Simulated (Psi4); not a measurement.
**CBrCl2F (SMILES FC(Cl)(Cl)Br) at wB97M-V/cc-pVDZ**

What is the energy change on altering one bond length of CBrCl2F at wB97M-V/cc-pVDZ? 

The calculation is run with Psi4 1.11.

## 1. The structure to begin with

CBrCl2F has 5 atoms, charge 0, and is taken as a singlet. As SMILES, `FC(Cl)(Cl)Br`. Geometry: relaxed at PBE0-D4/def2-TZVP.

Bond lengths: F1–C2 1.332 Å, C2–Cl3 1.756 Å, C2–Cl4 1.756 Å, C2–Br5 1.940 Å. Angles: F1–C2–Cl3 108.7°, F1–C2–Cl4 108.7°, F1–C2–Br5 108.1°, Cl3–C2–Cl4 110.6°, Cl3–C2–Br5 110.4°, Cl4–C2–Br5 110.4°.

## 2. A single-point energy at wB97M-V/cc-pVDZ

Input file calc.dat:

```
memory 1600 MB

molecule m {
  0 1
  F     -0.145400     0.066000     1.392100
  C     -0.007200    -0.045400     0.072100
  Cl     1.255600    -1.218600    -0.263900
  Cl    -1.537300    -0.570800    -0.611000
  Br     0.484000     1.695200    -0.630600
  units angstrom
  symmetry c1
  no_reorient
  no_com
}

set basis cc-pVDZ
set puream true
set e_convergence 1e-09
set d_convergence 1e-08
set scf_type pk
set dft_radial_points 99
set dft_spherical_points 590

e = energy('wb97m-v')
print_variables()
```

The run is started by

```
psi4 calc.dat calc.out -n 1
```

calc.out:

```text
[...]
  Running in c1 symmetry.
[...]
  Nuclear repulsion =  527.145335204630442
[...]
  Multiplicity = 1
[...]
  Nalpha       = 42
  Nbeta        = 42
[...]
    Number of basis functions: 91
[...]
   @RKS iter   1: -3632.02782996448195   -1.20476e+00   8.11816e-03 ADIIS/DIIS
[...]
   @RKS iter  12: -3632.25030928534306   -7.27596e-12   5.29344e-09 DIIS
[...]
    Orbital Energies [Eh]
    ---------------------
    Doubly Occupied:
       1A   -483.563384     2A   -101.913721     3A   -101.913712
       4A    -62.869397     5A    -56.557922     6A    -56.554414
       7A    -56.554369     8A    -24.977647     9A    -10.613764
      10A     -9.680984    11A     -9.680936    12A     -8.936889
      13A     -7.386226    14A     -7.386217    15A     -7.375941
      16A     -7.375932    17A     -7.375828    18A     -7.375819
      19A     -6.724856    20A     -6.710271    21A     -6.710135
      22A     -2.801493    23A     -2.797364    24A     -2.797266
      25A     -2.785871    26A     -2.785870    27A     -1.423823
      28A     -1.062693    29A     -0.983833    30A     -0.935540
      31A     -0.780398    32A     -0.661039    33A     -0.655164
      34A     -0.649265    35A     -0.527438    36A     -0.522321
[...]
  @RKS Final Energy: -3632.25030928534306
   => Energetics <=
    Nuclear Repulsion Energy =            527.1453352046304417
    One-Electron Energy =               -6093.2690091486720121
    Two-Electron Energy =                2061.8247305457671246
    DFT Exchange-Correlation Energy =    -128.2951618621933392
    Empirical Dispersion Energy =           0.0000000000000000
    VV10 Nonlocal Energy =                  0.3437959751249821
    Total Energy =                      -3632.2503092853430644
[...]
 Multipole Moments:
 ------------------------------------------------------------------------------------
     Multipole            Electronic (a.u.)      Nuclear  (a.u.)        Total (a.u.)
 ------------------------------------------------------------------------------------
 L = 1.  Multiply by 2.5417464519 to convert [e a0] to [Debye]
 Dipole X            :        -20.3874117           20.4077193            0.0203076
 Dipole Y            :        -55.2284442           55.2438756            0.0154314
 Dipole Z            :         45.1857690          -45.3209237           -0.1351547
 Magnitude           :                                                    0.1375403
[...]
```

It took 1.9 min on 1 thread of Intel Xeon Platinum 8488C (Sapphire Rapids), shared host; peak memory 1.2 GiB.

## 3. The distorted shape at the same level

Input file cbrcl2f.xyz:

```xyz
5
CBrCl2F
F     -0.538351    -1.326449     1.954247
C     -0.400151    -1.437849     0.634247
Cl     0.862649    -2.611049     0.298247
Cl    -1.930251    -1.963249    -0.048853
Br     0.484000     1.695200    -0.630600
```

Input file run.py:

```python
import psi4

psi4.set_memory(1600000000)
psi4.set_num_threads(1)
psi4.set_output_file('cbrcl2f.out', False)

with open('cbrcl2f.xyz') as f:
    atoms = ''.join(f.readlines()[2:])
molecule = psi4.geometry('0 1\n' + atoms + 'symmetry c1\nno_reorient\nno_com')

psi4.set_options({
    'basis': 'cc-pVDZ',
    'reference': 'rks',
    'puream': True,
    'e_convergence': 1e-09,
    'd_convergence': 1e-08,
    'scf_type': 'pk',
    'dft_radial_points': 99,
    'dft_spherical_points': 590,
})

energy_value, wavefunction = psi4.energy("wb97m-v", return_wfn=True)
print(f'total energy {energy_value:.8f} hartree = {energy_value * 27.211386:.5f} eV')
```

The run is started by

```
python run.py
```

cbrcl2f.out:

```text
[...]
  Running in c1 symmetry.
[...]
  Nuclear repulsion =  414.951965201277460
[...]
  Multiplicity = 1
[...]
  Nalpha       = 42
  Nbeta        = 42
[...]
    Number of basis functions: 91
[...]
   @RKS iter   1: -3631.69404728375639   -1.42870e+00   9.14683e-03 ADIIS/DIIS
[...]
   @RKS iter  18: -3632.11448932262920   -5.00222e-12   5.23149e-09 DIIS
[...]
    Orbital Energies [Eh]
    ---------------------
    Doubly Occupied:
       1A   -483.510711     2A   -101.961752     3A   -101.961746
       4A    -62.814414     5A    -56.503380     6A    -56.499656
       7A    -56.499655     8A    -25.030970     9A    -10.652407
      10A     -9.727563    11A     -9.727510    12A     -8.877807
      13A     -7.432958    14A     -7.432952    15A     -7.423049
      16A     -7.423043    17A     -7.421964    18A     -7.421958
      19A     -6.665467    20A     -6.651190    21A     -6.651187
      22A     -2.741443    23A     -2.737819    24A     -2.737816
      25A     -2.726804    26A     -2.726804    27A     -1.464918
      28A     -1.087377    29A     -1.020501    30A     -0.829169
      31A     -0.821009    32A     -0.691104    33A     -0.688990
      34A     -0.669369    35A     -0.557931    36A     -0.532331
[...]
  @RKS Final Energy: -3632.11448932262920
   => Energetics <=
    Nuclear Repulsion Energy =            414.9519652012774600
    One-Electron Energy =               -5869.0788926660952711
    Two-Electron Energy =                1949.8040373723347329
    DFT Exchange-Correlation Energy =    -128.1399779151596476
    Empirical Dispersion Energy =           0.0000000000000000
    VV10 Nonlocal Energy =                  0.3483786850134559
    Total Energy =                      -3632.1144893226291970
[...]
 Multipole Moments:
 ------------------------------------------------------------------------------------
     Multipole            Electronic (a.u.)      Nuclear  (a.u.)        Total (a.u.)
 ------------------------------------------------------------------------------------
 L = 1.  Multiply by 2.5417464519 to convert [e a0] to [Debye]
 Dipole X            :         15.4938753          -15.9781994           -0.4843241
 Dipole Y            :         71.8478074          -73.6921398           -1.8443325
 Dipole Z            :         -6.2783958            6.7319660            0.4535702
 Magnitude           :                                                    1.9600658
[...]
```

Standard output:

```text
total energy -3632.11448932 hartree = -98834.86937 eV
```

Run time: 1.8 min. Hardware: 1 thread of Intel Xeon Platinum 8488C (Sapphire Rapids), shared host; peak memory 1.1 GiB.

## 4. Results

At wB97M-V/cc-pVDZ:

| quantity | value |
| --- | --- |
| first shape: total energy | -3632.25031 Eh |
| first shape: dipole moment | 0.35 D |
| first shape: HOMO energy | -10.81 eV |
| first shape: LUMO energy | 0.72 eV |
| first shape: HOMO–LUMO gap | 11.53 eV |
| distorted shape: total energy | -3632.11449 Eh |
| distorted shape: dipole moment | 4.98 D |
| distorted shape: HOMO energy | -9.37 eV |
| distorted shape: LUMO energy | -4.13 eV |
| distorted shape: HOMO–LUMO gap | 5.24 eV |
| energy change with the C2–Br5 bond stretched from 1.940 to 3.493 Å | 3.696 eV |

With the C2–Br5 bond stretched from 1.940 to 3.493 Å the energy rises by 3.70 eV (85 kcal/mol). The first shape isn't relaxed at this level, so the change isn't measured from a minimum. A restricted reference can't describe the breaking bond well at this length.
